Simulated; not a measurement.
# CH3F2Y (SMILES [CH3][Y]([F])[F]) at SVWN5/def2-SVP (core potential)

Aim: the vertical ionisation energy of CH3F2Y at SVWN5/def2-SVP (core potential), from 2 runs. 

The results are computed with an electronic-structure code.

## 1. The structure to begin with

CH3F2Y has 7 atoms, charge 0, and is taken as a singlet. SMILES: `[CH3][Y]([F])[F]`. The shape is that of a PBE0-D4/def2-TZVP optimisation.

Bond lengths: C1–Y2 2.350 Å, Y2–F3 1.993 Å, Y2–F4 1.993 Å, C1–H5 1.097 Å, C1–H6 1.097 Å, C1–H7 1.101 Å. Angles: C1–Y2–F3 115.1°, C1–Y2–F4 115.0°, F3–Y2–F4 120.7°, Y2–C1–H5 112.5°, Y2–C1–H6 113.0°, Y2–C1–H7 112.3°, H5–C1–H6 106.9°, H5–C1–H7 105.7°, H6–C1–H7 105.9°.

## 2. The energy at SVWN5/def2-SVP (core potential)

Contents of job.yaml:

```yaml
crystal:
  periodic: [false, false, false]
  atoms:
    - symbol: C
      position_ang: [-0.388500, 0.975000, -0.242800]
    - symbol: Y
      position_ang: [0.638200, -1.121100, 0.034700]
    - symbol: F
      position_ang: [1.982200, -1.218300, 1.503800]
    - symbol: F
      position_ang: [-0.517500, -2.688400, -0.391800]
    - symbol: H
      position_ang: [-1.483500, 0.906700, -0.267600]
    - symbol: H
      position_ang: [-0.131700, 1.686600, 0.551600]
    - symbol: H
      position_ang: [-0.099200, 1.459500, -1.187800]
basis:
  gaussian:
    orbitals: def2-SVP
hamiltonian:
  xc: {name: SVWN5}
output:
  orbitals: {seedname: orbitals}
accuracy: high
```

Started as:

```console
$ dft run job.yaml --threads 1 --pin off --max-ram 2610MiB --events-out events.jsonl --progress --plain --runs-dir runs
```

Output:

```text
Warning: RAYON_NUM_THREADS=1 ignored (pool sized by the plan → 1); use --threads N
Functional definition: SVWN5
  name "SVWN5"
  exchange = slater_x
  correlation = vwn5_c
1951 factors; integrals over basis functions are off by at most 1.4e-8 eV
mean field evaluation 1: about -7500.1611 eV, gradient 8.0e1 eV
mean field evaluation 2: about -7397.6171 eV, gradient 2.2e2 eV
mean field evaluation 4: about -7512.5890 eV, gradient 2.6e1 eV
mean field evaluation 8: about -7513.9794 eV, gradient 8.2e-1 eV
mean field evaluation 16: about -7513.9806 eV, gradient 1.4e-4 eV
mean field -7513.98064263 eV, -276.1336954576 hartree, gradient 5.0e-8 eV, S^2 0.000000; 0 other end points of the search recorded, 0 dependent functions left out
reference -7513.98064806 eV, -276.1336956571 hartree; 19, 19 occupied and 69, 69 virtual orbitals, 1951 factors
Total energy: -7513.98064806 eV, -276.1336956571 hartree
```

Wall time 5.1 s (1 thread of Arm Neoverse V2, shared host); peak memory 0.24 GiB.

## 3. The doublet cation

Contents of job.yaml:

```yaml
crystal:
  periodic: [false, false, false]
  atoms:
    - {symbol: C, position_ang: [-0.388500, 0.975000, -0.242800]}
    - {symbol: "Y", position_ang: [0.638200, -1.121100, 0.034700]}
    - {symbol: F, position_ang: [1.982200, -1.218300, 1.503800]}
    - {symbol: F, position_ang: [-0.517500, -2.688400, -0.391800]}
    - {symbol: H, position_ang: [-1.483500, 0.906700, -0.267600]}
    - {symbol: H, position_ang: [-0.131700, 1.686600, 0.551600]}
    - {symbol: H, position_ang: [-0.099200, 1.459500, -1.187800]}
basis:
  gaussian: {orbitals: def2-SVP}
accuracy: high
total_charge: 1
output: {orbitals: {seedname: orbitals}}
magnetization: {spin_polarized: true, initial_magnetization: 1}
hamiltonian: {xc: {name: SVWN5}}
```

Started as:

```console
$ dft run job.yaml --threads 1 --pin off --max-ram 2610MiB --events-out events.jsonl --progress --plain --runs-dir runs
```

Output:

```text
Warning: RAYON_NUM_THREADS=1 ignored (pool sized by the plan → 1); use --threads N
Functional definition: SVWN5
  name "SVWN5"
  exchange = slater_x
  correlation = vwn5_c
1954 factors; integrals over basis functions are off by at most 1.4e-8 eV
mean field evaluation 1: about -7483.1426 eV, gradient 7.7e1 eV
mean field evaluation 2: about -6963.9373 eV, gradient 2.8e2 eV
mean field evaluation 4: about -7488.4940 eV, gradient 5.4e1 eV
mean field evaluation 8: about -7504.6470 eV, gradient 5.9e-1 eV
mean field evaluation 16: about -7504.6439 eV, gradient 6.4e-4 eV
mean field evaluation 32: about -7497.2367 eV, gradient 2.6e1 eV
mean field -7504.64394918 eV, -275.7905783019 hartree, gradient 5.9e-8 eV, S^2 0.751717; 1 other end points of the search recorded, 0 dependent functions left out
reference -7504.64395494 eV, -275.7905785135 hartree; 19, 18 occupied and 69, 70 virtual orbitals, 1954 factors
Total energy: -7504.64395494 eV, -275.7905785135 hartree
```

Wall time 7.8 s (1 thread of Arm Neoverse V2, shared host); peak memory 0.29 GiB.

## 4. What came out

Level: SVWN5/def2-SVP (core potential).

| quantity | value |
| --- | --- |
| singlet CH3F2Y: total energy | -276.13370 Eh |
| singlet CH3F2Y: HOMO energy | -5.69 eV |
| singlet CH3F2Y: LUMO energy | -2.97 eV |
| singlet CH3F2Y: HOMO–LUMO gap | 2.72 eV |
| doublet cation: total energy | -275.79058 Eh |
| doublet cation: HOMO energy (highest over α and β) | -13.83 eV |
| doublet cation: LUMO energy (lowest over α and β) | -12.92 eV |
| doublet cation: ⟨S²⟩ | 0.752 |
| vertical ionisation energy (to the doublet cation) | 9.337 eV |

**Reading.** The vertical ionisation energy comes to 9.34 eV (901 kJ/mol). −ε(HOMO) before ionisation, 5.69 eV, is 3.64 eV below this ionisation energy.
